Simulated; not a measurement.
# Sc6TlIn: one candidate structure, part 2 of 3

Where does Sc6TlIn go from the start given, ZrTiF6 type (Fm-3m, No. 225)?

DFT PBE, scalar-relativistic, plane waves, PAW. The steps go on from the part before.

## 3. Rough relaxation on the coarse mesh

input.yaml, as its differences from that of step 2:

```diff
@@ -27 +27,6 @@
   eigenvalues: true
+relax:
+  adjacent_minimum: "off"
+  f_tol: 0.04
+  max_steps: 70
+  cell: { stress_tol: 0.4 }
```

Launch:

```
dft run input.yaml --threads 1 --pin off --max-ram 2560MiB --backend cpu --events-out ev --progress --plain --runs-dir out
```

What it wrote:

```text
Warning: RAYON_NUM_THREADS=1 ignored (pool sized by the plan → 1); use --threads N
Engine: dft, aarch64-unknown-linux-gnu
Pseudopotentials: kind: paw
Pseudopotential: Sc, paw, valence charge 11, recommended cutoff 420 eV (normal), Sc.paw
Pseudopotential: Tl, paw, valence charge 13, recommended cutoff 420 eV (normal), Tl.paw
Pseudopotential: In, paw, valence charge 13, recommended cutoff 420 eV (normal), In.paw
Functional definition: PBE
  parameter kappa = 0.804
  parameter beta = 0.06672455060314922
  exchange = pbe_x(kappa = kappa, mu = beta*pi^2/3)
  correlation = pbe_c(beta = beta)
Crystal: 8 atoms, lattice volume = 227.898 Å³
Basis set: ecut = 420 eV, 4477 PW (Γ), exchange–correlation on 96×96×96 points (8 copies of the dense FFT grid, shifted against one another)
Bands: 56, of which v1, the nominal top of the filled ones, is band 46 counted from 1 (45 counted from 0)
Symmetry: 48 space group operations
Space group: Fm-3m (ITA 225), of the structure as read, at distance tolerance 6.1e-5 Å
k-points: 8 of 64
Non-local potential: Sc, projectors of the file, l = 0: 3, l = 1: 2, l = 2: 3, l = 3: 1
Non-local potential: Tl, projectors of the file, l = 0: 2, l = 1: 2, l = 2: 2, l = 3: 1
Non-local potential: In, projectors of the file, l = 0: 2, l = 1: 2, l = 2: 2, l = 3: 2
PAW form: soft (Blöchl's): semilocal exchange-correlation on the pseudo side does not see the compensation charge
PAW one-centre angular grid: Sc, 590 points (default); XC on 64 Gauss nodes
PAW one-centre angular grid: Tl, 590 points (default); XC on 64 Gauss nodes
PAW one-centre angular grid: In, 590 points (default); XC on 64 Gauss nodes
Initial density: superposition of atomic densities (neutral atoms: chi_scale 0, normalization atom), corrected by the library's trained network
Initial wavefunctions: pseudopotential atomic-orbital guess
Functional: x = pbe(κ = 0.804, μ = 0.2195149727645171), c = pbe(β = 0.06672455060314922)
SCF iter   1: F=—  HF=-29842.295151 eV  |F-HF|=—  |Δ(HF+E_count)|=         —  Δρ=7.32e-3  dr2=2.76e-1  ethr=1.77e-3  ⟨swp⟩=8.5  Hψ=1638  notcnv=0
preconditioner: auto → Kerker (q_TF=auto, 2.345 Å⁻¹)  [metal: Δε(μ)=0.036 eV  Ē_g=8.437 eV  σ=0.100 eV  W_gap=0.19  n_scr=58 (ndim 8)  ℏωp=16.3 eV  f_vac=0.009  D(μ)=15.09/eV (n_scr^D=168)]
SCF iter   2: F=—  HF=-29842.265653 eV  |F-HF|=—  |Δ(HF+E_count)|=   2.95e-2  Δρ=4.57e-3  dr2=1.32e-1  ethr=3.00e-4  ⟨swp⟩=1.1  Hψ=523  notcnv=0  defer=1
SCF iter   3: F=—  HF=-29842.240909 eV  |F-HF|=—  |Δ(HF+E_count)|=   2.47e-2  Δρ=7.92e-4  dr2=2.29e-3  ethr=1.43e-4  ⟨swp⟩=2.0  Hψ=592  notcnv=0  defer=1
SCF iter   4: F=—  HF=-29842.240718 eV  |F-HF|=—  |Δ(HF+E_count)|=   1.91e-4  Δρ=2.86e-4  dr2=4.33e-4  ethr=2.49e-6  ⟨swp⟩=2.0  Hψ=561  notcnv=0  defer=3
SCF iter   5: F=—  HF=-29842.240683 eV  |F-HF|=—  |Δ(HF+E_count)|=   3.58e-5  Δρ=1.05e-4  dr2=6.40e-5  ethr=4.70e-7  ⟨swp⟩=2.0  Hψ=524  notcnv=0  defer=3
SCF iter   6: F=—  HF=-29842.240530 eV  |F-HF|=—  |Δ(HF+E_count)|=   1.53e-4  Δρ=3.43e-5  dr2=7.87e-6  ethr=6.96e-8  ⟨swp⟩=2.0  Hψ=538  notcnv=0  defer=4
SCF iter   7: F=—  HF=-29842.240530 eV  |F-HF|=—  |Δ(HF+E_count)|=   1.83e-7  Δρ=1.47e-5  dr2=1.24e-6  ethr=8.56e-9  ⟨swp⟩=2.0  Hψ=530  notcnv=0  defer=4
SCF iter   8: F=—  HF=-29842.240530 eV  |F-HF|=—  |Δ(HF+E_count)|=   1.44e-7  Δρ=5.32e-6  dr2=1.51e-7  ethr=1.35e-9  ⟨swp⟩=2.0  Hψ=496  notcnv=0  defer=4
SCF iter   9: F=-29842.240530 eV  HF=-29842.240530 eV  |F-HF|=4.84e-10  |Δ(HF+E_count)|=   2.55e-8  Δρ=1.78e-6  dr2=5.91e-9  ethr=1.09e-10  ⟨swp⟩=9.5  Hψ=1546  notcnv=0
SCF 1 converged in 9 iterations: F = -29842.240530 eV  dr2 = 5.91e-9
relax step   1: F+E_penalty+E_count = -29842.24052969 eV  Δ(F+E_penalty+E_count) = +0.000e0 eV  max|allowed force component| = 3.031e0 eV/Å  Δτ_max = 0.0000 Å  P = +27.001 GPa  Ω = 227.898 Å³  (9 SCF iters, dr2 threshold 1.00e-7 eV, accepted)
Crystal: 8 atoms, lattice volume = 263.380 Å³
Basis set: ecut = 420 eV, 5065 PW (Γ), exchange–correlation on 96×96×96 points (8 copies of the dense FFT grid, shifted against one another)
Initial density: handed on by an earlier stage of this run
Initial wavefunctions: those handed on with the density
iter 1 solved again at ethr=4.70e-4 eV; its pass at ethr=3.10e-3 eV (dr2=4.33e-1 eV) is discarded
SCF iter   1: F=—  HF=-29847.110186 eV  |F-HF|=—  |Δ(HF+E_count)|=         —  Δρ=9.26e-3  dr2=4.33e-1  ethr=4.70e-4  ⟨swp⟩=1.2  Hψ=2396  notcnv=0
preconditioner: auto → LDOS  [metal: Δε(μ)=0.052 eV  Ē_g=6.038 eV  σ=0.100 eV  W_gap=0.28  n_scr=58 (ndim 8)  ℏωp=13.3 eV  f_vac=0.027  D(μ)=16.98/eV (n_scr^D=168)  β→1.0]
SCF iter   2: F=—  HF=-29846.990099 eV  |F-HF|=—  |Δ(HF+E_count)|=   1.20e-1  Δρ=4.58e-3  dr2=5.38e-2  ethr=4.70e-4  ⟨swp⟩=2.9  Hψ=712  notcnv=0  defer=1
SCF iter   3: F=—  HF=-29846.988866 eV  |F-HF|=—  |Δ(HF+E_count)|=   1.23e-3  Δρ=1.89e-3  dr2=1.22e-2  ethr=5.85e-5  ⟨swp⟩=2.1  Hψ=771  notcnv=0  defer=1
SCF iter   4: F=—  HF=-29846.986753 eV  |F-HF|=—  |Δ(HF+E_count)|=   2.11e-3  Δρ=7.77e-4  dr2=2.91e-3  ethr=1.33e-5  ⟨swp⟩=2.0  Hψ=538  notcnv=0  defer=1
SCF iter   5: F=—  HF=-29846.986096 eV  |F-HF|=—  |Δ(HF+E_count)|=   6.56e-4  Δρ=1.95e-4  dr2=1.38e-4  ethr=3.16e-6  ⟨swp⟩=2.2  Hψ=618  notcnv=0  defer=1
SCF iter   6: F=—  HF=-29846.985958 eV  |F-HF|=—  |Δ(HF+E_count)|=   1.38e-4  Δρ=4.46e-5  dr2=8.87e-6  ethr=1.50e-7  ⟨swp⟩=2.0  Hψ=627  notcnv=0  defer=1
SCF iter   7: F=—  HF=-29846.985961 eV  |F-HF|=—  |Δ(HF+E_count)|=   3.23e-6  Δρ=1.71e-5  dr2=8.18e-7  ethr=9.65e-9  ⟨swp⟩=2.2  Hψ=715  notcnv=0  defer=1
SCF iter   8: F=-29846.985961 eV  HF=-29846.985961 eV  |F-HF|=2.72e-8  |Δ(HF+E_count)|=   1.72e-7  Δρ=4.11e-6  dr2=3.52e-8  ethr=8.70e-10  ⟨swp⟩=7.8  Hψ=1678  notcnv=0
the search or the solves at the SCF's close seem to have found levels that the self-consistency loop had missed (the run counts 1). By its estimate they hold under 1e-12 electrons; where the run keeps them, the occupations were computed again with them
SCF 2 converged in 8 iterations: F = -29846.985961 eV  dr2 = 3.52e-8
relax step   2: F+E_penalty+E_count = -29846.98596133 eV  Δ(F+E_penalty+E_count) = -4.745e0 eV  max|allowed force component| = 1.247e-1 eV/Å  Δτ_max = 0.0822 Å  P = +11.988 GPa  Ω = 263.380 Å³  energy of the carried Pulay correction = -7.110e-3 eV  (8 SCF iters, dr2 threshold 8.00e-7 eV, accepted)
Crystal: 8 atoms, lattice volume = 301.894 Å³
Basis set: ecut = 420 eV, 5961 PW (Γ), exchange–correlation on 96×96×96 points (8 copies of the dense FFT grid, shifted against one another)
iter 1 solved again at ethr=3.55e-4 eV; its pass at ethr=3.10e-3 eV (dr2=3.27e-1 eV) is discarded
SCF iter   1: F=—  HF=-29848.767738 eV  |F-HF|=—  |Δ(HF+E_count)|=         —  Δρ=7.12e-3  dr2=3.25e-1  ethr=3.55e-4  ⟨swp⟩=1.0  Hψ=2274  notcnv=0
preconditioner: auto → LDOS  [metal: Δε(μ)=0.019 eV  Ē_g=7.892 eV  σ=0.100 eV  W_gap=0.11  n_scr=58 (ndim 8)  ℏωp=14.2 eV  f_vac=0.041  D(μ)=17.91/eV (n_scr^D=168)  β→1.0]
SCF iter   2: F=—  HF=-29848.685594 eV  |F-HF|=—  |Δ(HF+E_count)|=   8.21e-2  Δρ=4.27e-3  dr2=5.19e-2  ethr=3.53e-4  ⟨swp⟩=2.1  Hψ=705  notcnv=0
SCF iter   3: F=—  HF=-29848.679043 eV  |F-HF|=—  |Δ(HF+E_count)|=   6.55e-3  Δρ=1.63e-3  dr2=9.93e-3  ethr=5.64e-5  ⟨swp⟩=2.0  Hψ=665  notcnv=0
SCF iter   4: F=—  HF=-29848.676986 eV  |F-HF|=—  |Δ(HF+E_count)|=   2.06e-3  Δρ=6.17e-4  dr2=2.42e-3  ethr=1.08e-5  ⟨swp⟩=2.0  Hψ=589  notcnv=0
SCF iter   5: F=—  HF=-29848.676453 eV  |F-HF|=—  |Δ(HF+E_count)|=   5.33e-4  Δρ=1.70e-4  dr2=1.37e-4  ethr=2.63e-6  ⟨swp⟩=2.1  Hψ=602  notcnv=0
SCF iter   6: F=—  HF=-29848.676321 eV  |F-HF|=—  |Δ(HF+E_count)|=   1.32e-4  Δρ=4.52e-5  dr2=9.76e-6  ethr=1.49e-7  ⟨swp⟩=2.0  Hψ=634  notcnv=0
SCF iter   7: F=—  HF=-29848.676325 eV  |F-HF|=—  |Δ(HF+E_count)|=   4.13e-6  Δρ=2.35e-5  dr2=1.70e-6  ethr=1.06e-8  ⟨swp⟩=2.1  Hψ=777  notcnv=0
SCF iter   8: F=-29848.676325 eV  HF=-29848.676325 eV  |F-HF|=5.77e-9  |Δ(HF+E_count)|=   2.35e-8  Δρ=4.56e-6  dr2=7.08e-8  ethr=8.70e-10  ⟨swp⟩=9.1  Hψ=1741  notcnv=0
the search or the solves at the SCF's close seem to have found levels that the self-consistency loop had missed (the run counts 1). By its estimate they hold under 1e-12 electrons; where the run keeps them, the occupations were computed again with them
SCF 3 converged in 8 iterations: F = -29848.676325 eV  dr2 = 7.08e-8
relax step   3: F+E_penalty+E_count = -29848.67632541 eV  Δ(F+E_penalty+E_count) = -1.690e0 eV  max|allowed force component| = 7.329e-1 eV/Å  Δτ_max = 0.0468 Å  P = +3.893 GPa  Ω = 301.894 Å³  energy of the carried Pulay correction = -1.321e-2 eV  (8 SCF iters, dr2 threshold 8.00e-7 eV, accepted)
Crystal: 8 atoms, lattice volume = 321.832 Å³
Basis set: ecut = 420 eV, 6231 PW (Γ), exchange–correlation on 96×96×96 points (8 copies of the dense FFT grid, shifted against one another)
iter 1 solved again at ethr=3.99e-5 eV; its pass at ethr=3.10e-3 eV (dr2=3.67e-2 eV) is discarded
SCF iter   1: F=—  HF=-29849.043548 eV  |F-HF|=—  |Δ(HF+E_count)|=         —  Δρ=2.62e-3  dr2=3.78e-2  ethr=3.99e-5  ⟨swp⟩=2.2  Hψ=2170  notcnv=0
preconditioner: auto → LDOS  [metal: Δε(μ)=0.014 eV  Ē_g=5.534 eV  σ=0.100 eV  W_gap=0.08  n_scr=58 (ndim 8)  ℏωp=12.1 eV  f_vac=0.045  D(μ)=20.43/eV (n_scr^D=180)  β→1.0]
SCF iter   2: F=—  HF=-29849.034074 eV  |F-HF|=—  |Δ(HF+E_count)|=   9.47e-3  Δρ=1.56e-3  dr2=6.53e-3  ethr=3.99e-5  ⟨swp⟩=2.0  Hψ=631  notcnv=0
SCF iter   3: F=—  HF=-29849.032999 eV  |F-HF|=—  |Δ(HF+E_count)|=   1.07e-3  Δρ=4.37e-4  dr2=1.05e-3  ethr=7.10e-6  ⟨swp⟩=2.0  Hψ=626  notcnv=0
SCF iter   4: F=—  HF=-29849.032849 eV  |F-HF|=—  |Δ(HF+E_count)|=   1.51e-4  Δρ=1.97e-4  dr2=2.15e-4  ethr=1.14e-6  ⟨swp⟩=2.0  Hψ=607  notcnv=0
SCF iter   5: F=—  HF=-29849.032677 eV  |F-HF|=—  |Δ(HF+E_count)|=   1.71e-4  Δρ=4.33e-5  dr2=1.11e-5  ethr=2.34e-7  ⟨swp⟩=2.0  Hψ=640  notcnv=0
SCF iter   6: F=—  HF=-29849.032681 eV  |F-HF|=—  |Δ(HF+E_count)|=   3.58e-6  Δρ=1.42e-5  dr2=9.80e-7  ethr=1.20e-8  ⟨swp⟩=2.1  Hψ=612  notcnv=0
SCF iter   7: F=-29849.032682 eV  HF=-29849.032682 eV  |F-HF|=7.86e-8  |Δ(HF+E_count)|=   7.36e-7  Δρ=7.23e-6  dr2=1.67e-7  ethr=8.70e-10  ⟨swp⟩=9.2  Hψ=1757  notcnv=0
SCF 4 converged in 7 iterations: F = -29849.032682 eV  dr2 = 1.67e-7
relax step   4: F+E_penalty+E_count = -29849.03268162 eV  Δ(F+E_penalty+E_count) = -3.564e-1 eV  max|allowed force component| = 3.062e-1 eV/Å  Δτ_max = 0.0190 Å  P = +0.988 GPa  Ω = 321.832 Å³  energy of the carried Pulay correction = -1.589e-2 eV  (7 SCF iters, dr2 threshold 8.00e-7 eV, accepted)
Crystal: 8 atoms, lattice volume = 330.898 Å³
Basis set: ecut = 420 eV, 6423 PW (Γ), exchange–correlation on 96×96×96 points (8 copies of the dense FFT grid, shifted against one another)
iter 1 solved again at ethr=1.33e-5 eV; its pass at ethr=3.10e-3 eV (dr2=1.22e-2 eV) is discarded
SCF iter   1: F=—  HF=-29849.079648 eV  |F-HF|=—  |Δ(HF+E_count)|=         —  Δρ=1.49e-3  dr2=1.28e-2  ethr=1.33e-5  ⟨swp⟩=2.8  Hψ=2157  notcnv=0
preconditioner: auto → LDOS  [metal: Δε(μ)=0.006 eV  Ē_g=5.457 eV  σ=0.100 eV  W_gap=0.03  n_scr=58 (ndim 8)  ℏωp=11.9 eV  f_vac=0.048  D(μ)=22.03/eV (n_scr^D=258)  β→1.0]
SCF iter   2: F=—  HF=-29849.076544 eV  |F-HF|=—  |Δ(HF+E_count)|=   3.10e-3  Δρ=7.60e-4  dr2=1.95e-3  ethr=1.33e-5  ⟨swp⟩=3.0  Hψ=873  notcnv=0
SCF iter   3: F=—  HF=-29849.076263 eV  |F-HF|=—  |Δ(HF+E_count)|=   2.81e-4  Δρ=2.67e-4  dr2=2.60e-4  ethr=2.12e-6  ⟨swp⟩=2.0  Hψ=754  notcnv=0
SCF iter   4: F=—  HF=-29849.076071 eV  |F-HF|=—  |Δ(HF+E_count)|=   1.92e-4  Δρ=9.22e-5  dr2=6.15e-5  ethr=2.82e-7  ⟨swp⟩=2.8  Hψ=865  notcnv=0
SCF iter   5: F=—  HF=-29849.076058 eV  |F-HF|=—  |Δ(HF+E_count)|=   1.30e-5  Δρ=3.07e-5  dr2=4.02e-6  ethr=6.69e-8  ⟨swp⟩=2.0  Hψ=591  notcnv=0
SCF iter   6: F=-29849.076057 eV  HF=-29849.076057 eV  |F-HF|=4.37e-10  |Δ(HF+E_count)|=   7.33e-7  Δρ=6.94e-6  dr2=3.18e-7  ethr=8.70e-10  ⟨swp⟩=9.6  Hψ=1945  notcnv=0
SCF 5 converged in 6 iterations: F = -29849.076057 eV  dr2 = 3.18e-7
relax step   5: F+E_penalty+E_count = -29849.07605741 eV  Δ(F+E_penalty+E_count) = -4.338e-2 eV  max|allowed force component| = 8.637e-3 eV/Å  Δτ_max = 0.0211 Å  P = -0.109 GPa  Ω = 330.898 Å³  energy of the carried Pulay correction = -1.702e-2 eV  (6 SCF iters, dr2 threshold 8.00e-7 eV, accepted)
Basis set: ecut = 420 eV, 6423 PW (Γ), exchange–correlation on 108×108×108 points (8 copies of the dense FFT grid, shifted against one another)
Initial wavefunctions: pseudopotential atomic-orbital guess (no wavefunctions were taken with the density)
iter 1 solved again at ethr=3.43e-7 eV; its pass at ethr=3.10e-3 eV (dr2=3.16e-4 eV) is discarded
SCF iter   1: F=—  HF=-29849.124151 eV  |F-HF|=—  |Δ(HF+E_count)|=         —  Δρ=4.51e-4  dr2=1.66e-4  ethr=3.43e-7  ⟨swp⟩=6.5  Hψ=3265  notcnv=0
preconditioner: auto → LDOS  [metal: Δε(μ)=0.014 eV  Ē_g=5.458 eV  σ=0.100 eV  W_gap=0.08  n_scr=58 (ndim 8)  ℏωp=11.9 eV  f_vac=0.048  D(μ)=22.20/eV (n_scr^D=258)  β→1.0]
SCF iter   2: F=—  HF=-29849.124381 eV  |F-HF|=—  |Δ(HF+E_count)|=   2.31e-4  Δρ=2.13e-4  dr2=1.14e-4  ethr=1.81e-7  ⟨swp⟩=2.0  Hψ=828  notcnv=0
SCF iter   3: F=—  HF=-29849.124343 eV  |F-HF|=—  |Δ(HF+E_count)|=   3.84e-5  Δρ=3.48e-5  dr2=3.84e-6  ethr=1.24e-7  ⟨swp⟩=2.0  Hψ=628  notcnv=0
SCF iter   4: F=—  HF=-29849.124281 eV  |F-HF|=—  |Δ(HF+E_count)|=   6.18e-5  Δρ=7.96e-6  dr2=2.56e-7  ethr=4.18e-9  ⟨swp⟩=2.4  Hψ=651  notcnv=0
SCF iter   5: F=—  HF=-29849.124281 eV  |F-HF|=—  |Δ(HF+E_count)|=   4.17e-8  Δρ=5.00e-6  dr2=9.93e-8  ethr=2.78e-10  ⟨swp⟩=2.4  Hψ=672  notcnv=0
SCF iter   6: F=-29849.124281 eV  HF=-29849.124281 eV  |F-HF|=6.73e-10  |Δ(HF+E_count)|=   1.85e-8  Δρ=9.90e-7  dr2=4.84e-9  ethr=5.57e-12  ⟨swp⟩=8.9  Hψ=1721  notcnv=0
the search or the solves at the SCF's close seem to have found levels that the self-consistency loop had missed (the run counts 2). By its estimate they hold under 1e-12 electrons; where the run keeps them, the occupations were computed again with them
SCF 6 converged in 6 iterations: F = -29849.124281 eV  dr2 = 4.84e-9
relax step   6: F+E_penalty+E_count = -29849.12428128 eV  Δ(F+E_penalty+E_count) = -4.822e-2 eV  max|allowed force component| = 7.541e-3 eV/Å  Δτ_max = 0.0000 Å  P = +0.217 GPa  Ω = 330.898 Å³  stress off target by 2.17e-1 GPa  SCF on the basis re-selected at this cell (its energy is not comparable with the rows above)  (6 SCF iters)
basis re-selected at this cell: Δ(F+E_penalty+E_count) = -4.822e-2 eV, ΔP = +0.326 GPa vs the last step (what re-selecting the basis moved, of the pressure what is left beyond the Pulay correction that the steps carried, after the strain that the cell walked since its last selection, with what the two solves' SCF thresholds leave and, on support functions, any second-order correction that the steps lacked; it is no measure of the basis error at this ecutwfc). The dense FFT grid was sized anew with the basis: this SCF ran on 54×54×54 points, the steps before it on 48×48×48, so part of this shift can come from that change (see relax.cell in the input reference). This SCF's stress stands 2.17e-1 GPa from its target on what of the cell is left free (relax.cell.stress_tol is 4.00e-1 GPa) and its largest allowed force component is 7.54e-3 eV/Å (relax.f_tol is 4.00e-2 eV/Å): within both
SCF converged after 6 iterations
Free energy (F): -29849.124281 eV
Harris-Foulkes:  -29849.124281 eV  (|F-HF|=6.73e-10)
Internal energy: -29849.013356 eV  (E = F + TS)
E sigma→0 (E₀):  -29849.068819 eV
Entropy (-TS):   -0.110925 eV (-13.866 meV/atom)
Fermi energy:    4.870932 eV
--- Per-component energies (eV) ---
  E_band       = -1531.609751
  E_kinetic    = 2129.687698
  E_local      = -10957.905008  (includes V_loc(G=0)·N_el)
  E_nonlocal   = 1182.134429
  E_hartree    = 4195.090959
  E_xc         = -1064.253398
  E_vxc        = -1006.270308  (∫ρ·V_xc dr)
  E_paw        = -20049.643883  (= ΣΔE_a)
  E_vpaw       = -1269.442441  (= ΣTr[D̂ρ^β])
  E_aug_tail   = 0.000122  (compensation charges beyond the density's cutoff)
  E_ewald      = -5284.124275
  E_smearing   = -0.110925  (= −TS)
  E_closure    = -0.000000  (closes the sum)
  Σ components = -29849.124281   (vs F -29849.124281, Δ=0.00e0)
--- Forces (eV/Å), atoms counted from 1 ---
  atom   1  Sc    -0.00000000    -0.00000000    -0.00754052
  atom   2  Sc     0.00000000     0.00000000     0.00754052
  atom   3  Sc    -0.00754052    -0.00000000    -0.00000000
  atom   4  Sc     0.00754052     0.00000000     0.00000000
  atom   5  Sc    -0.00000000    -0.00754052     0.00000000
  atom   6  Sc     0.00000000     0.00754052     0.00000000
  atom   7  Tl     0.00000000    -0.00000000     0.00000000
  atom   8  In     0.00000000    -0.00000000     0.00000000
  max |Σ_I F_I| component: 6.07e-18 eV/Å
--- Stress (GPa, compression-positive) ---
        0.216996      -0.000000      -0.000000
       -0.000000       0.216996       0.000000
       -0.000000       0.000000       0.216996
  P = ⅓ Tr σ = 0.2170 GPa (2.170 kbar)
--- Band table (eV; the first three rows and the last of 8) ---
  k-point 0: bands = ["-45.8380", "-45.8338", "-45.8338", "-45.8338", "-45.8323", "-45.8323", "-24.5180", "-24.5180", "-24.5180", "-24.5057", "-24.5057", "-24.5057", "-24.4970", "-24.4970", "-24.4970", "-24.4829", "-24.4829", "-24.4829", "-24.3898", "-24.3337", "-24.3337", "-24.3337", "-24.3289", "-24.3289", "-9.5264", "-9.5264", "-9.4073", "-9.4073", "-9.4073", "-7.1655", "-7.1655", "-6.9961", "-6.9961", "-6.9961", "-2.8429", "-0.9122", "2.1724", "2.1724", "2.1724", "3.0639", "4.3896", "4.3896", "4.3896", "4.5263", "4.5612", "4.5612", "4.7921", "4.7921", "4.7921", "5.3848", "5.3848", "5.3848", "5.4514", "5.4514", "5.4514", "5.5312"]
  k-point 1: bands = ["-45.8374", "-45.8344", "-45.8336", "-45.8336", "-45.8325", "-45.8325", "-24.5159", "-24.5152", "-24.5152", "-24.5072", "-24.5042", "-24.5042", "-24.4979", "-24.4979", "-24.4950", "-24.4857", "-24.4857", "-24.4850", "-24.3820", "-24.3422", "-24.3335", "-24.3335", "-24.3299", "-24.3299", "-9.5259", "-9.5259", "-9.4073", "-9.4073", "-9.4073", "-7.1674", "-7.1674", "-6.9961", "-6.9961", "-6.9961", "-2.7453", "-1.1206", "2.3699", "2.3699", "2.4073", "3.0255", "3.7302", "3.7302", "4.2332", "4.4860", "4.7665", "4.7665", "4.9426", "4.9426", "5.0049", "5.0840", "5.1839", "5.1839", "5.3798", "5.3798", "5.5246", "5.6740"]
  k-point 2: bands = ["-45.8359", "-45.8358", "-45.8331", "-45.8331", "-45.8329", "-45.8329", "-24.5114", "-24.5110", "-24.5089", "-24.5089", "-24.5082", "-24.5082", "-24.4930", "-24.4930", "-24.4922", "-24.4922", "-24.4903", "-24.4897", "-24.3629", "-24.3620", "-24.3329", "-24.3329", "-24.3311", "-24.3311", "-9.5253", "-9.5253", "-9.4073", "-9.4072", "-9.4072", "-7.1692", "-7.1692", "-6.9962", "-6.9961", "-6.9961", "-2.6244", "-1.3409", "2.7677", "2.8477", "2.9022", "2.9022", "2.9568", "2.9568", "4.2512", "4.2892", "4.9131", "4.9131", "4.9565", "4.9565", "5.0462", "5.0787", "5.1391", "5.1391", "5.2462", "5.2462", "5.8082", "5.8764"]
  k-point 7: bands = ["-45.8355", "-45.8353", "-45.8338", "-45.8338", "-45.8328", "-45.8327", "-24.5129", "-24.5129", "-24.5010", "-24.5009", "-24.5009", "-24.5009", "-24.5006", "-24.5001", "-24.5001", "-24.4996", "-24.4878", "-24.4878", "-24.3606", "-24.3604", "-24.3359", "-24.3359", "-24.3315", "-24.3304", "-9.5266", "-9.5256", "-9.4072", "-9.4072", "-9.4072", "-7.1705", "-7.1679", "-6.9961", "-6.9961", "-6.9959", "-2.5940", "-1.2743", "2.1057", "2.1057", "2.9205", "2.9225", "3.7101", "3.7101", "4.4551", "4.4790", "4.5272", "4.5272", "5.0627", "5.0627", "5.0831", "5.1670", "5.1670", "5.1931", "5.3483", "5.3483", "5.6038", "5.6159"]
--- Relaxed structure (5 steps of the walk, 5 accepted, 1 SCFs on fresh bases) ---
  F+E_penalty+E_count = -29849.12428128 eV   max|allowed force component| = 7.541e-3 eV/Å   (the final SCF, on the basis selected at the relaxed cell)
  cell:  # Å, volume = 330.8983 Å³
    - [-6.727234951169949e-34, 5.489778766778263, 5.489778766778263]
    - [5.489778766778263, -3.454478092035924e-33, 5.489778766778263]
    - [5.489778766778263, 5.489778766778263, 1.528611609868676e-34]
  atoms:
    - { symbol: Sc, position: [0.2509627579686117, 0.2509627579686117, 0.7490372420313882] }
    - { symbol: Sc, position: [0.7490372420313884, 0.7490372420313884, 0.25096275796861156] }
    - { symbol: Sc, position: [0.7490372420313882, 0.2509627579686117, 0.2509627579686118] }
    - { symbol: Sc, position: [0.25096275796861156, 0.7490372420313884, 0.7490372420313884] }
    - { symbol: Sc, position: [0.25096275796861167, 0.7490372420313883, 0.25096275796861167] }
    - { symbol: Sc, position: [0.7490372420313884, 0.25096275796861156, 0.7490372420313884] }
    - { symbol: Tl, position: [9.392671295084847e-19, 1.3418101850121178e-19, -2.2363503083535383e-19] }
    - { symbol: In, position: [0.5, 0.5, 0.5] }
```

It took 64 s on 1 thread of Arm Neoverse V1, shared host; peak memory 0.6 GiB.

The steps of the relaxation:

```csv
step,E - E(step 1) (eV/cell),largest force component (eV/Å),pressure (GPa),volume (Å³)
1,0.0000,3.0307,27.00,227.90
2,-4.7454,0.1247,11.99,263.38
3,-6.4358,0.7329,3.89,301.89
4,-6.7922,0.3062,0.99,321.83
5,-6.8355,0.0086,-0.11,330.90
6,-6.8838,0.0075,0.22,330.90
```

Step 1 is the start. Step 6 repeats the geometry before it on a plane-wave basis chosen anew for that cell, so its energy need not be comparable with the rows above.

Lengths and angles in the start's conventional setting:

|  | before | after | change |
| --- | --- | --- | --- |
| a (Å) | 9.696 | 10.980 | +13.2 % |
| b (Å) | 9.696 | 10.980 | +13.2 % |
| c (Å) | 9.696 | 10.980 | +13.2 % |
| volume (Å³/atom) | 28.49 | 41.36 | +45.2 % |
| shortest distance (Å) | 2.358 | 2.734 | +16.0 % |
| space group (0.01 Å) | Fm-3m | Fm-3m | same |

Forces and stress were held to the start's 48 operations: a distortion of lower symmetry was not tested.

(Continued in part 3 of 3.)
